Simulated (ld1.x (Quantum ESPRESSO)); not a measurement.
# Pseudopotential generation for Ce: TM, PBE

Task: generate the file, and judge it by its errors in other configurations, its logarithmic derivatives, its ghosts and its cutoff.

Program: ld1.x (Quantum ESPRESSO) 7.5. Reference atom: PBE, scalar-relativistic, spherical and spin-unpolarised. All values are calculated.

**1. The atom and the settings**

The settings as typed:

* element: cerium (Ce, Z = 58)
* type: norm-conserving Troullier–Martins (Kleinman–Bylander form)
* frozen core: [Xe]
* valence charge: 4
* reference configuration: 4f1 5d0 6s0 6p0 (charge +3)
* partial waves: 6s (bound, empty): rc 3.30 bohr; 6p (bound, empty): rc 2.80 bohr; 4f (bound): rc 1.80 bohr; 5d (bound, empty): rc 2.55 bohr
* local potential: the d channel
* core correction: not asked for

The nodes and maxima of the atom's own shells, from an earlier all-electron run, set the scale for the radii.

All-electron outer shells of the reference configuration (PBE, scalar-relativistic, ld1.x):

```csv
shell,level (eV),outermost node (bohr),outermost maximum (bohr)
5s,-63.67,0.75,1.37
5p,-45.92,0.81,1.53
4f,-28.65,–,0.71
5d,-23.66,0.92,1.99
6s,-20.68,1.76,3.16
6p,-16.09,2.02,3.68
```

**2. Generating the potential**

Ce.in

```
 &input
   title='Ce', zed=58., rel=1, dft='PBE', iswitch=3,
   config='[Xe] 4f1 5d0 6s0 6p0',
   nld=4, rlderiv=3.60, eminld=-4.0, emaxld=5.0, deld=0.02
 /
 &inputp
   pseudotype=2, tm=.true., lloc=2,
   nlcc=.false.,
   file_pseudopw='Ce.UPF', file_wfcaegen='ae.wfc', file_wfcncgen='nc.wfc', file_beta='beta', file_chi='chi'
 /
4
6S  1  0   0.00   0.00  3.30  3.30  0.0
6P  2  1   0.00   0.00  2.80  2.80  0.0
4F  4  3   1.00   0.00  1.80  1.80  0.0
5D  3  2   0.00   0.00  2.55  2.55  0.0
 &test
   configts(1)='4f1 5d0 6s0 6p0'
 /
```

Run with:

```
$ ld1.x < Ce.in > Ce.out
```

The output, Ce.out (without the banner and most projector matrices):

```text
     Program LD1 v.7.5
     --------------------------- All-electron run ----------------------------

     Ce
     scalar relativistic calculation

     atomic number is 58.00
     dft =PBE   lsd =0 sic =0 latt =0  beta=0.20 tr2=1.0E-14
     Exchange-correlation= PBE
                           (   1   4   3   4   0   0   0)
     mesh =1255 r(mesh) = 100.94310 a.u. xmin = -7.00 dx = 0.01250
     1 Ry =  13.60569312 eV, c = 137.03599908

     n l     nl                  e(Ry)          e(Ha)          e(eV)
     1 0     1S 1( 2.00)     -2961.6230     -1480.8115    -40294.9340
     2 0     2S 1( 2.00)      -475.6617      -237.8309     -6471.7071
     2 1     2P 1( 6.00)      -426.1676      -213.0838     -5798.3059
     3 0     3S 1( 2.00)      -103.7869       -51.8935     -1412.0932
     3 1     3P 1( 6.00)       -88.0484       -44.0242     -1197.9601
     4 0     4S 1( 2.00)       -22.3784       -11.1892      -304.4740
     4 1     4P 1( 6.00)       -17.2410        -8.6205      -234.5753
     3 2     3D 1(10.00)       -65.7010       -32.8505      -893.9072
     5 0     5S 1( 2.00)        -4.6795        -2.3398       -63.6681
     5 1     5P 1( 6.00)        -3.3752        -1.6876       -45.9215
     4 2     4D 1(10.00)        -9.8479        -4.9240      -133.9881
     4 3     4F 1( 1.00)        -2.1054        -1.0527       -28.6453
     5 2     5D 1( 0.00)        -1.7391        -0.8696       -23.6617
     6 0     6S 1( 0.00)        -1.5199        -0.7599       -20.6787
     6 1     6P 1( 0.00)        -1.1825        -0.5913       -16.0891

     final scf error:  6.6E-16 reached in  24 iterations

     Etot =  -17718.250004 Ry,   -8859.125002 Ha, -241069.072228 eV

     Ekin =   18780.809650 Ry,    9390.404825 Ha,  255525.932703 eV
     Encl =  -42824.983104 Ry,  -21412.491552 Ha, -582663.578109 eV
     Eh   =    6743.096580 Ry,    3371.548290 Ha,   91744.502768 eV
     Exc  =    -417.173130 Ry,    -208.586565 Ha,   -5675.929590 eV

     normalization and overlap integrals

     s(1S/1S) =  1.000000  <r> =   0.0246  <r2> =    0.0008  r(max) =   0.0158
     s(2S/2S) =  1.000000  <r> =   0.1052  <r2> =    0.0131  r(max) =   0.0887
     s(2P/2P) =  1.000000  <r> =   0.0924  <r2> =    0.0104  r(max) =   0.0717
     s(3S/3S) =  1.000000  <r> =   0.2786  <r2> =    0.0887  r(max) =   0.2534
     s(3P/3P) =  1.000000  <r> =   0.2767  <r2> =    0.0887  r(max) =   0.2502
     s(4S/4S) =  1.000000  <r> =   0.6372  <r2> =    0.4580  r(max) =   0.5928
     s(4P/4P) =  1.000000  <r> =   0.6747  <r2> =    0.5173  r(max) =   0.6154
     s(3D/3D) =  1.000000  <r> =   0.2536  <r2> =    0.0758  r(max) =   0.2049
     s(5S/5S) =  1.000000  <r> =   1.5025  <r2> =    2.5287  r(max) =   1.3697
     s(5P/5P) =  1.000000  <r> =   1.7153  <r2> =    3.3119  r(max) =   1.5327
     s(4D/4D) =  1.000000  <r> =   0.7440  <r2> =    0.6417  r(max) =   0.6551
     s(4F/4F) =  1.000000  <r> =   1.0601  <r2> =    1.4419  r(max) =   0.7061
     s(5D/5D) =  1.000000  <r> =   2.3404  <r2> =    6.2430  r(max) =   1.9928
     s(6S/6S) =  1.000000  <r> =   3.3725  <r2> =   12.6310  r(max) =   3.1647
     s(6P/6P) =  1.000000  <r> =   3.9102  <r2> =   17.0197  r(max) =   3.6769

     ------------------------ End of All-electron run ------------------------

     --------------------- Generating NC pseudopotential ---------------------

      Generating local pot.: lloc=2, matching radius rcloc =   2.5500

      Wfc   6S  rcut= 3.286  Using Troullier-Martins method

      Wfc   6P  rcut= 2.828  Using Troullier-Martins method

      Wfc   4F  rcut= 1.803  Using Troullier-Martins method

     ------------------- End of pseudopotential generation -------------------

     [... the all-electron block is printed once more ...]


     Computing logarithmic derivative in   3.60862
     Computing logarithmic derivative in   3.60862
     Computing the partial wave expansion
     R is outside the sphere for l=    0 j= 0.00
     R is outside the sphere for l=    1 j= 0.00
       no projector for channel:   2
     R is outside the sphere for l=    3 j= 0.00

     ---------------------- Testing the pseudopotential ----------------------

     Ce
     scalar relativistic calculation

     atomic number is 58.00   valence charge is  4.00
     dft =PBE   lsd =0 sic =0 latt =0  beta=0.20 tr2=1.0E-14
     mesh =1255 r(mesh) = 100.94310 xmin = -7.00 dx = 0.01250

     n l     nl             e AE (Ry)        e PS (Ry)    De AE-PS (Ry)
     4 3     4F   1( 1.00)       -2.10539       -2.10539        0.00000
     3 2     5D   1( 0.00)       -1.73911       -1.73911        0.00000
     1 0     6S   1( 0.00)       -1.51986       -1.51986        0.00000
     2 1     6P   1( 0.00)       -1.18253       -1.18253       -0.00000

     eps = 1.1E-15  iter =  4

     Etot =  -17718.250004 Ry,   -8859.125002 Ha, -241069.072228 eV
     Etotps =    -2.715237 Ry,      -1.357618 Ha,     -36.942675 eV

     Ekin =      17.382370 Ry,       8.691185 Ha,     236.499195 eV
     Encl =      -7.072640 Ry,      -3.536320 Ha,     -96.228166 eV
     Ehrt =       0.810174 Ry,       0.405087 Ha,      11.022976 eV
     Ecxc =      -0.735887 Ry,      -0.367943 Ha,     -10.012246 eV
     Epseu=     -13.099254 Ry,      -6.549627 Ha,    -178.224434 eV

     ---------------------- End of pseudopotential test ----------------------
```

It took 2.7 s on 1 thread of Neoverse-V1, shared host. (Generation and the later configuration tests together.)

All-electron and pseudo partial waves u(r) = r·R(r), from the program's wave files:

```
r (bohr)    6p AE   6p PS
   0.165  -0.1202  0.0296
   0.330   0.0255  0.1062
   0.495   0.2055  0.1978
   0.660   0.1333  0.2681
   0.825  -0.0480  0.2948
   0.990  -0.2130  0.2790
   1.155  -0.3127  0.2390
   1.320  -0.3418  0.1954
   1.485  -0.3118  0.1611
   1.650  -0.2393  0.1410
   1.815  -0.1405  0.1363
   1.980  -0.0290  0.1480
   2.145   0.0849  0.1785
   2.310   0.1939  0.2303
   2.475   0.2931  0.3013
   2.640   0.3798  0.3804
   2.805   0.4527  0.4527
   2.970   0.5113  0.5113
   3.135   0.5556  0.5556
   3.300   0.5865  0.5865
   3.465   0.6050  0.6050
   3.630   0.6125  0.6125
   3.795   0.6103  0.6103
   3.960   0.6002  0.6002
   4.125   0.5835  0.5835
   4.290   0.5617  0.5617
```

[end of part 1 of 2]
